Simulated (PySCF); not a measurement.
# C₃H₅F₃OSe: runs on many settings, part 2 of 2

PySCF 2.14.0. Atoms count from 0. The steps go on from the part before.

## 4. Ultraviolet spectrum: PBE0/pcSseg-0

What the job is given:

```
{"job": {"kind": "uv", "xc": "PBE0", "basis": "pcSseg-0", "nstates": 1, "ntriplets": 2, "tda": false, "scf": {"aux": "def2-universal-jkfit"}}, "charge": 0, "multiplicity": 1}
O      0.364366     1.927078     0.604992
Se     0.574218     0.908553    -0.597992
C      2.216044    -0.113755    -0.060148
F      3.275952     0.552211    -0.578600
C     -0.650020    -0.589390    -0.111756
C     -1.997575     0.093534    -0.062944
F     -2.175023     0.762716    -1.234752
F     -3.012588    -0.791704     0.033842
H      2.218842    -1.128455    -0.463921
H      2.289809    -0.088451     1.031989
H     -0.380182    -1.001834     0.860678
H     -0.643250    -1.353098    -0.887631
H     -2.084981     0.823082     0.755269
```

Method: TDDFT PBE0/pcSseg-0, vertical, gas phase, core orbitals frozen in the response.

What it wrote:

```text
final grid: 119584 points
cycle   1  E = -2888.5536152203  dE = -7.919e-02  |g| = 1.196e+00  |ddm| = 3.961e+00
cycle   2  E = -2885.1789782821  dE =  3.375e+00  |g| = 3.626e+00  |ddm| = 8.438e+00
cycle   3  E = -2888.7641924639  dE = -3.585e+00  |g| = 6.684e-01  |ddm| = 7.730e+00
cycle   4  E = -2888.8545222164  dE = -9.033e-02  |g| = 1.656e-01  |ddm| = 1.043e+00
cycle   5  E = -2888.8586668228  dE = -4.145e-03  |g| = 3.161e-02  |ddm| = 1.422e-01
cycle   6  E = -2888.8588992999  dE = -2.325e-04  |g| = 1.477e-02  |ddm| = 5.171e-02
cycle   7  E = -2888.8589394738  dE = -4.017e-05  |g| = 4.746e-03  |ddm| = 1.821e-02
cycle   8  E = -2888.8589443609  dE = -4.887e-06  |g| = 1.041e-03  |ddm| = 8.132e-03
cycle   9  E = -2888.8589446051  dE = -2.442e-07  |g| = 2.967e-04  |ddm| = 1.782e-03
cycle  10  E = -2888.8589446277  dE = -2.265e-08  |g| = 8.820e-05  |ddm| = 5.571e-04
cycle  11  E = -2888.8589446296  dE = -1.865e-09  |g| = 1.947e-05  |ddm| = 1.445e-04
cycle  12  E = -2888.8589446297  dE = -8.185e-11  |g| = 5.863e-06  |ddm| = 2.374e-05
converged SCF energy = -2888.8589446297

Static polarisability (au): isotropic 54.811, principal 41.284 55.745 67.402

Singlet excitations
state   eV       nm        f      main configurations
  1   4.9248    251.8   0.04074   H->L 0.95

Triplet excitations (Tamm-Dancoff, eV): 4.1908 4.6363
```

It took 10 s on 1 thread of Intel Xeon Platinum 8375C at 2.90GHz, shared host; peak memory 0.57 GiB.

The orbitals next to the gap, with their largest atomic shares:

```csv
orbital,eV,atoms
HOMO−3,-10.19,"F3 22 %, O0 15 %, Se1 12 %"
HOMO−2,-10.11,"O0 24 %, F6 16 %, F7 13 %"
HOMO−1,-7.83,"O0 68 %, C4 15 %, C2 8 %"
HOMO,-7.15,"O0 66 %, Se1 14 %, C2 10 %"
LUMO,-0.70,"Se1 44 %, C4 22 %, C2 15 %"
LUMO+1,0.13,"Se1 47 %, C2 19 %, O0 13 %"
LUMO+2,1.46,"Se1 42 %, O0 28 %, C2 9 %"
```

With each of the 1 states as a Gaussian band of 0.4 eV half-width at 1/e, the curve within the window shown has maxima at 251 nm (ε 1,600) L/(mol cm). Beyond the last state computed it falls off for lack of states. The curve at chosen wavelengths:

(nm, ε (L/mol/cm)): (237, 940), (239, 1094), (241, 1241), (243, 1374), (245, 1485), (247, 1570), (249, 1625), (251, 1649), (253, 1640), (255, 1602), (257, 1537), (259, 1451), (261, 1348), (262, 1291), (264, 1172), (266, 1050), (268, 927), (270, 808), (272, 696), (274, 592), (276, 499), (278, 415), (280, 342), (282, 280), (284, 226), (286, 182)

Ground-state properties from the same run:

```csv
property,computed
dipole moment (D),3.86
polarisability (Å³),8.12
HOMO–LUMO gap (eV),6.45
−ε(HOMO) (eV),7.15
```

## 5. Spin-spin couplings: PBE0/3-21G

Settings changed since step 4:

```diff
@@ -1,2 +1,2 @@
-{"job": {"kind": "uv", "xc": "PBE0", "basis": "pcSseg-0", "nstates": 1, "ntriplets": 2, "tda": false, "scf": {"aux": "def2-universal-jkfit"}}, "charge": 0, "multiplicity": 1}
+{"job": {"kind": "j", "xc": "PBE0", "basis": "3-21G", "scf": {"level_shift": 0.3}}, "charge": 0, "multiplicity": 1}
 O      0.364366     1.927078     0.604992
```

Method: PBE0/3-21G indirect spin-spin coupling, non-relativistic, gas phase.

What it wrote:

```text
final grid: 119584 points
cycle   1  E = -2878.2648207735  dE = -9.502e-01  |g| = 1.331e+00  |ddm| = 3.626e+00
cycle   2  E = -2878.1549551985  dE =  1.099e-01  |g| = 1.705e+00  |ddm| = 3.463e+00
cycle   3  E = -2878.6174097811  dE = -4.625e-01  |g| = 5.150e-01  |ddm| = 1.101e+00
cycle   4  E = -2878.6706471239  dE = -5.324e-02  |g| = 1.495e-01  |ddm| = 4.759e-01
cycle   5  E = -2878.6767415668  dE = -6.094e-03  |g| = 2.426e-02  |ddm| = 2.462e-01
cycle   6  E = -2878.6770160107  dE = -2.744e-04  |g| = 1.449e-02  |ddm| = 6.207e-02
cycle   7  E = -2878.6770872834  dE = -7.127e-05  |g| = 5.313e-03  |ddm| = 2.204e-02
cycle   8  E = -2878.6771026981  dE = -1.541e-05  |g| = 1.822e-03  |ddm| = 1.108e-02
cycle   9  E = -2878.6771058187  dE = -3.121e-06  |g| = 1.101e-03  |ddm| = 5.552e-03
cycle  10  E = -2878.6771067300  dE = -9.113e-07  |g| = 4.893e-04  |ddm| = 3.151e-03
cycle  11  E = -2878.6771069544  dE = -2.243e-07  |g| = 2.492e-04  |ddm| = 1.659e-03
cycle  12  E = -2878.6771070083  dE = -5.394e-08  |g| = 1.502e-04  |ddm| = 8.177e-04
cycle  13  E = -2878.6771070234  dE = -1.503e-08  |g| = 7.148e-05  |ddm| = 4.231e-04
cycle  14  E = -2878.6771070269  dE = -3.519e-09  |g| = 3.975e-05  |ddm| = 2.008e-04
cycle  15  E = -2878.6771070279  dE = -9.868e-10  |g| = 2.016e-05  |ddm| = 1.054e-04
level shift removed, Fock matrix diagonalised once more
converged SCF energy = -2878.6771070279

Indirect spin-spin couplings (Hz)
  i      j    bonds     total        FC       PSO       DSO        SD
  0 O    2 C    2     -6.106    -5.462    -0.673     0.030         -
  0 O    3 F    3     -0.930    -0.803     1.343     0.113    -1.583
  0 O    4 C    2     -4.722    -4.144    -0.605     0.027         -
  0 O    5 C    3     -0.075    -0.075     0.041    -0.041         -
  0 O    6 F    4     -3.812    -0.129    -3.203     0.012    -0.492
  0 O    7 F    4     -0.154    -0.911     0.582     0.106     0.069
  0 O    8 H    3      1.044     0.605     0.038     0.401         -
  0 O    9 H    3      0.356     0.611    -0.107    -0.148         -
  0 O   10 H    3      0.307     0.597    -0.269    -0.021         -
  0 O   11 H    3      2.129     1.498     0.194     0.437         -
  0 O   12 H    4     -0.332    -0.053     0.079    -0.358         -
  2 C    3 F    1   -261.238  -283.320    11.267     1.292     9.523
  2 C    4 C    2      1.707     1.686    -0.046     0.067         -
  2 C    5 C    3      2.332     2.371     0.023    -0.062         -
  2 C    6 F    4      1.109     1.304     0.260    -0.410    -0.045
  2 C    7 F    4      0.573     0.593     0.127    -0.201     0.055
  2 C    8 H    1    110.412   108.754     0.156     1.502         -
  2 C    9 H    1    117.065   115.474     0.066     1.525         -
  2 C   10 H    3      3.222     2.844    -0.051     0.429         -
  2 C   11 H    3     -0.164    -0.285    -0.035     0.156         -
  2 C   12 H    4     -0.395    -0.160     0.052    -0.288         -
  3 F    4 C    3      5.462     6.239    -0.685    -0.335     0.243
  3 F    5 C    4      0.718     0.726     0.233    -0.324     0.082
  3 F    6 F    5      1.681     0.859     2.256    -1.211    -0.223
  3 F    7 F    5      6.143     2.597     1.395    -0.947     3.099
  3 F    8 H    2     47.006    39.569    10.137    -0.214    -2.485
  3 F    9 H    2     45.986    38.595    10.000    -0.160    -2.450
  3 F   10 H    4     -1.188    -1.215     0.933    -0.873    -0.033
  3 F   11 H    4     -1.244    -1.170     0.979    -0.849    -0.204
  3 F   12 H    5     -0.652    -0.160     0.834    -1.274    -0.051
  4 C    5 C    1     36.726    37.170    -0.870     0.426         -
  4 C    6 F    2     21.189    22.886    -2.608     0.337     0.573
  4 C    7 F    2     10.196    11.478    -2.029     0.220     0.528
  4 C    8 H    3      0.257    -0.077    -0.042     0.376         -
  4 C    9 H    3      0.147     0.024    -0.026     0.148         -
  4 C   10 H    1    109.829   107.366     0.955     1.509         -
  4 C   11 H    1    109.418   106.951     0.936     1.530         -
  4 C   12 H    2      4.421     4.193    -0.023     0.250         -
  5 C    6 F    1   -265.978  -272.981    -4.331     1.538     9.797
  5 C    7 F    1   -273.509  -274.401    -8.624     1.415     8.102
  5 C   10 H    2     -1.089    -1.308    -0.135     0.354         -
  5 C   11 H    2     -5.836    -6.057    -0.112     0.334         -
  5 C   12 H    1    138.724   137.162    -0.228     1.790         -
  6 F    7 F    2    260.554    62.985   120.629     0.259    76.681
  6 F    8 H    5     -0.879    -0.231     0.344    -0.939    -0.053
  6 F    9 H    5      0.150     1.033     0.665    -1.412    -0.136
  6 F   10 H    3     17.028    18.899    -0.171    -1.539    -0.161
  6 F   11 H    3      1.772     1.125     0.299     0.600    -0.253
  6 F   12 H    2     46.069    47.807     1.318     0.296    -3.352
  7 F    9 H    5     -0.164    -0.068     0.546    -0.622    -0.020
  7 F   10 H    3      0.677    -1.159     1.782     0.144    -0.090
  7 F   11 H    3      6.507     5.634     0.522     0.570    -0.218
  7 F   12 H    2     45.695    47.843     1.155    -0.177    -3.126
  8 H    9 H    2     -7.504    -7.110     0.864    -1.258         -
  8 H   10 H    4      0.967    -0.094    -0.303     1.364         -
  8 H   11 H    4      1.499     0.153    -0.435     1.780         -
  8 H   12 H    5     -0.777     0.021     0.341    -1.138         -
  9 H   10 H    4      1.336    -0.145    -0.490     1.972         -
  9 H   11 H    4     -0.279     0.051     0.243    -0.572         -
  9 H   12 H    5     -0.217     0.015     0.071    -0.303         -
 10 H   11 H    2    -11.277   -11.298     0.999    -0.977         -
 10 H   12 H    3      2.683     1.882    -0.025     0.826         -
 11 H   12 H    3      5.847     7.103     0.968    -2.224         -
```

Run time: 21 s. Hardware: 1 thread of Intel Xeon Platinum 8375C at 2.90GHz, shared host; peak memory 0.74 GiB.

This basis has no tight s functions, so the Fermi-contact terms are rough.

Key values: J(C5,F7) -273.5 Hz, J(C5,F6) -266.0 Hz, J(C2,F3) -261.2 Hz.

## 6. Side by side: spin-spin couplings

Couplings (Hz), with basis size and wall time:

```csv
run,F6–F7,C5–F7,C5–F6,C2–F3,C5–H12,C2–H9,C2–H8,functions,time
PBE0/6-31G*,313.6,-239.3,-229.5,-210.9,195.7,170.5,159.7,140,34 s
PBE0/3-21G,260.6,-273.5,-266.0,-261.2,138.7,117.1,110.4,95,21 s
```

## 7. Results

What follows sums up all 2 parts.

| quantity | value |
| --- | --- |
| largest coupling of the table (PBE0/6-31G*) | 2J(F,F) F6–F7, 313.6 Hz |
| lowest singlet (PBE0/pcSseg-0) | 4.92 eV (252 nm), f = 0.041 |
| lowest triplet | 4.19 eV |
| range of J(F6,F7), mean over like pairs | 260.6 to 313.6 Hz |
| property runs in this session | 4, of which 0 failed and 1 gave unsound results |

What this shows: Single values in the summary come from the first sound run of each kind (PBE0/6-31G*; PBE0/pcSseg-0), which need not be the best level. Of the pairs tabulated at PBE0/6-31G*, F6–F7 couples most strongly (313.6 Hz; Fermi contact 115.9 Hz). Couplings across rotatable bonds belong to this one conformer; where others are populated, the observed values are averages. Density functionals describe couplings to fluorine poorly, F–F couplings above all, so those rows are rough. The lowest singlet, at 4.92 eV, is HOMO→LUMO 0.95 and is weak. The lowest triplet lies 0.73 eV below the lowest singlet (triplets in Tamm-Dancoff, singlets in full TDDFT). The coupling F6–F7, as a mean over pairs of its kind, runs from 260.6 Hz (PBE0/3-21G) to 313.6 Hz (PBE0/6-31G*). Spin-orbit coupling is left out, which matters for shieldings and couplings at and beside the heavy atoms. Couplings from bases without tight functions are rough.
